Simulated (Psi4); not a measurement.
# CH2ClI (chloroiodomethane) at B3LYP/def2-SVPD (core potential)

Aim: the vertical singlet–triplet gap of CH2ClI (chloroiodomethane) at B3LYP/def2-SVPD (core potential), from 2 runs. The job is set up through a Python script.

The results are computed with Psi4 1.11.

1 further run of the same task is left out (set aside as unsound or not needed).

## (1) The molecule

CH2ClI has 5 atoms, charge 0, and is taken as a singlet. As SMILES, `ClCI`. The coordinates come from a PBE0-D4/def2-TZVP relaxation.

Bond lengths: Cl1–C2 1.754 Å, C2–I3 2.135 Å, C2–H4 1.085 Å, C2–H5 1.085 Å. Angles: Cl1–C2–I3 113.9°, Cl1–C2–H4 109.1°, Cl1–C2–H5 109.1°, I3–C2–H4 106.6°, I3–C2–H5 106.6°, H4–C2–H5 111.6°.

## (2) Energy and gradient at B3LYP/def2-SVPD (core potential)

Contents of ch2cli.py:

```python
import psi4

psi4.set_memory(2200000000)
psi4.set_num_threads(1)
psi4.core.set_output_file('ch2cli.out', False)

mol = psi4.geometry("""
0 1
Cl    -1.482060     0.193760     0.868050
C     -0.060630     0.102140    -0.155090
I      1.553870    -1.000400     0.702870
H      0.310770     1.105040    -0.335830
H     -0.321930    -0.400540    -1.080000
symmetry c1
""")

options = {'basis': 'def2-SVPD', 'reference': 'rks', 'puream': True, 'e_convergence': 1e-09, 'd_convergence': 1e-08, 'scf_type': 'pk', 'dft_radial_points': 99, 'dft_spherical_points': 590}
psi4.set_options(options)

energy_value, wavefunction = psi4.gradient("b3lyp", return_wfn=True)
psi4.oeprop(wavefunction, "DIPOLE", "WIBERG_LOWDIN_INDICES", "MAYER_INDICES")
print('gradient / Eh bohr^-1')
print(energy_value.np.round(6))
print(f'energy = {wavefunction.energy():.10f} Eh')
for k, v in sorted(psi4.core.scalar_variables().items()):
    print(f'{k:45s} {v:18.10f}')
```

The run is started by

```bash
$ python ch2cli.py
```

ch2cli.out (excerpt; [...] marks lines left out):

```text
[...]
    !!!  WARNING: ECP capability is in beta. Please check occupations closely.  !!!
[...]
  Running in c1 symmetry.
[...]
  Nuclear repulsion =  160.591348916406702
[...]
  Multiplicity = 1
[...]
  Nalpha       = 25
  Nbeta        = 25
[...]
    Number of basis functions: 98
[...]
   @RKS iter   1:  -796.24151159822497   -1.23045e+00   1.19025e-02 DIIS/ADIIS
[...]
   @RKS iter  13:  -797.14404065675001   -1.93268e-12   3.24353e-09 DIIS
[...]
    Orbital Energies [Eh]
    ---------------------
    Doubly Occupied:
       1A   -101.534279     2A    -10.296359     3A     -9.485101
       4A     -7.254504     5A     -7.244381     6A     -7.243949
       7A     -6.856498     8A     -4.884029     9A     -4.868470
      10A     -4.868082    11A     -1.931749    12A     -1.926869
      13A     -1.926531    14A     -1.913380    15A     -1.913377
      16A     -0.889593    17A     -0.742654    18A     -0.647441
      19A     -0.495051    20A     -0.460615    21A     -0.416571
      22A     -0.325603    23A     -0.318068    24A     -0.274329
      25A     -0.272882
[...]
  @RKS Final Energy:  -797.14404065675001
   => Energetics <=
    Nuclear Repulsion Energy =            160.5913489164067016
    One-Electron Energy =               -1525.0309018460814059
    Two-Electron Energy =                 613.1028653609680532
    DFT Exchange-Correlation Energy =     -45.8073530880434774
    Empirical Dispersion Energy =           0.0000000000000000
    VV10 Nonlocal Energy =                  0.0000000000000000
    Total Energy =                       -797.1440406567500077
[...]
  -Total Gradient:
     Atom            X                  Y                   Z
    ------   -----------------  -----------------  -----------------
       1        0.010988459753    -0.001418806188    -0.006472546675
       2       -0.001380356021    -0.001410537568     0.004034852649
       3       -0.010060175497     0.006434070866    -0.004464024918
       4       -0.001310888063    -0.005459531698     0.001641234131
       5        0.001763307118     0.001856981979     0.005255784439
[...]
 Multipole Moments:
 ------------------------------------------------------------------------------------
     Multipole            Electronic (a.u.)      Nuclear  (a.u.)        Total (a.u.)
 ------------------------------------------------------------------------------------
 L = 1.  Multiply by 2.5417464519 to convert [e a0] to [Debye]
 Dipole X            :         52.7083155          -52.6038008            0.1045147
 Dipole Y            :        -24.7726301           24.9717911            0.1991610
 Dipole Z            :          5.3062333           -5.7980281           -0.4917948
 Magnitude           :                                                    0.5407870
[...]
```

Standard output:

```text
gradient / Eh bohr^-1
[[ 0.010988 -0.001419 -0.006473]
 [-0.00138  -0.001411  0.004035]
 [-0.01006   0.006434 -0.004464]
 [-0.001311 -0.00546   0.001641]
 [ 0.001763  0.001857  0.005256]]
energy = -797.1440406568 Eh
CURRENT ENERGY                                   -797.1440406568
CURRENT REFERENCE ENERGY                         -797.1440406568
DD SOLVATION ENERGY                                 0.0000000000
DFT FUNCTIONAL TOTAL ENERGY                      -797.1440406568
DFT TOTAL ENERGY                                 -797.1440406568
DFT VV10 ENERGY                                     0.0000000000
DFT XC ENERGY                                     -45.8073530880
GRID ELECTRONS ALPHA                               24.9999999062
GRID ELECTRONS BETA                                24.9999999062
GRID ELECTRONS TOTAL                               49.9999998124
NUCLEAR REPULSION ENERGY                          160.5913489164
ONE-ELECTRON ENERGY                             -1525.0309018461
PCM POLARIZATION ENERGY                             0.0000000000
PE ENERGY                                           0.0000000000
SCF ITERATION ENERGY                             -797.1440406568
SCF ITERATIONS                                     13.0000000000
SCF TOTAL ENERGY                                 -797.1440406568
TWO-ELECTRON ENERGY                               613.1028653610
XC GRID RADIAL POINTS                              99.0000000000
XC GRID SPHERICAL POINTS                          590.0000000000
XC GRID TOTAL POINTS                           280512.0000000000
```

Run time: 13 s. Hardware: 1 thread of AMD EPYC 9R45 (Zen 5), shared host; peak memory 1.1 GiB.

## (3) The triplet: the energy at UB3LYP/def2-SVPD (core potential)

Contents of ch2cli.py:

```python
import psi4

psi4.set_memory(2200000000)
psi4.set_num_threads(1)
psi4.set_output_file('psi4.out', False)

mol = psi4.geometry("""
0 3
Cl
C 1 1.75376
I 2 2.135018 1 113.91884
H 2 1.084626 1 109.05317 3 -118.92271
H 2 1.084631 4 111.64966 1 120.57452
units angstrom
symmetry c1
""")

options = {'reference': 'uks', 'puream': True, 'e_convergence': 1e-09, 'd_convergence': 1e-08, 'scf_type': 'pk', 'dft_radial_points': 99, 'dft_spherical_points': 590, 'maxiter': 100}
psi4.set_options(options)

result, w = psi4.energy('b3lyp/def2-SVPD', return_wfn=True)
psi4.oeprop(w, 'LOWDIN_CHARGES', 'WIBERG_LOWDIN_INDICES', 'MAYER_INDICES', title='B3LYP')
print('E =', round(result, 9))
```

The run is started by

```bash
$ python ch2cli.py
```

psi4.out (excerpt; [...] marks lines left out):

```text
[...]
    !!!  WARNING: ECP capability is in beta. Please check occupations closely.  !!!
[...]
  Running in c1 symmetry.
[...]
  Nuclear repulsion =  160.591316158324560
[...]
  Multiplicity = 3
[...]
  Nalpha       = 26
  Nbeta        = 24
[...]
    Number of basis functions: 98
[...]
   @UKS iter   1:  -795.65036827528547   -6.20497e-01   1.39086e-02 ADIIS/DIIS
[...]
   @UKS iter  15:  -796.98782996443151   -1.18234e-11   9.32414e-09 DIIS
[...]
   @S^2 Observed:                2.003770936E+00
[...]
    Orbital Energies [Eh]
    ---------------------
    Alpha Occupied:
       1A   -101.515806     2A    -10.238225     3A     -9.466261
       4A     -7.235047     5A     -7.225921     6A     -7.225773
       7A     -6.903374     8A     -4.931825     9A     -4.918690
      10A     -4.910436    11A     -1.979792    12A     -1.977226
      13A     -1.970520    14A     -1.959975    15A     -1.959657
      16A     -0.873824    17A     -0.771548    18A     -0.655302
      19A     -0.484431    20A     -0.445403    21A     -0.424610
      22A     -0.348285    23A     -0.319714    24A     -0.309163
      25A     -0.301494    26A     -0.130099
    Alpha Virtual:
[...]
  @UKS Final Energy:  -796.98782996443151
   => Energetics <=
    Nuclear Repulsion Energy =            160.5913161583245596
    One-Electron Energy =               -1524.4268433170229855
    Two-Electron Energy =                 612.6682292075480518
    DFT Exchange-Correlation Energy =     -45.8205320132811522
    Empirical Dispersion Energy =           0.0000000000000000
    VV10 Nonlocal Energy =                  0.0000000000000000
    Total Energy =                       -796.9878299644315121
[...]
 Multipole Moments:
 ------------------------------------------------------------------------------------
     Multipole            Electronic (a.u.)      Nuclear  (a.u.)        Total (a.u.)
 ------------------------------------------------------------------------------------
 L = 1.  Multiply by 2.5417464519 to convert [e a0] to [Debye]
 Dipole X            :         -0.0000834            0.0000117           -0.0000717
 Dipole Y            :        -42.0617684           42.1834846            0.1217163
 Dipole Z            :         41.1584153          -40.5576422            0.6007732
 Magnitude           :                                                    0.6129790
[...]
```

The script printed:

```text
E = -796.987829964
```

It took 16 s on 1 thread of AMD EPYC 9R45 (Zen 5), shared host; peak memory 1.1 GiB.

## (4) Results

Level: B3LYP/def2-SVPD (core potential).

| quantity | value |
| --- | --- |
| singlet: total energy | -797.14404 Eh |
| singlet: dipole moment | 1.37 D |
| singlet: HOMO energy | -7.43 eV |
| singlet: LUMO energy | -1.76 eV |
| singlet: HOMO–LUMO gap | 5.67 eV |
| singlet: largest force on an atom | 0.660 eV/Å |
| triplet: total energy | -796.98783 Eh |
| triplet: dipole moment | 1.56 D |
| triplet: HOMO energy (highest over α and β) | -3.54 eV |
| triplet: ⟨S²⟩ | 2.004 |
| vertical energy of the triplet above the singlet | 4.251 eV |

At this shape the triplet lies 4.25 eV (98 kcal/mol) above the singlet. The largest force (singlet) is 0.66 eV/Å: the shape isn't a stationary point for this species at this level.
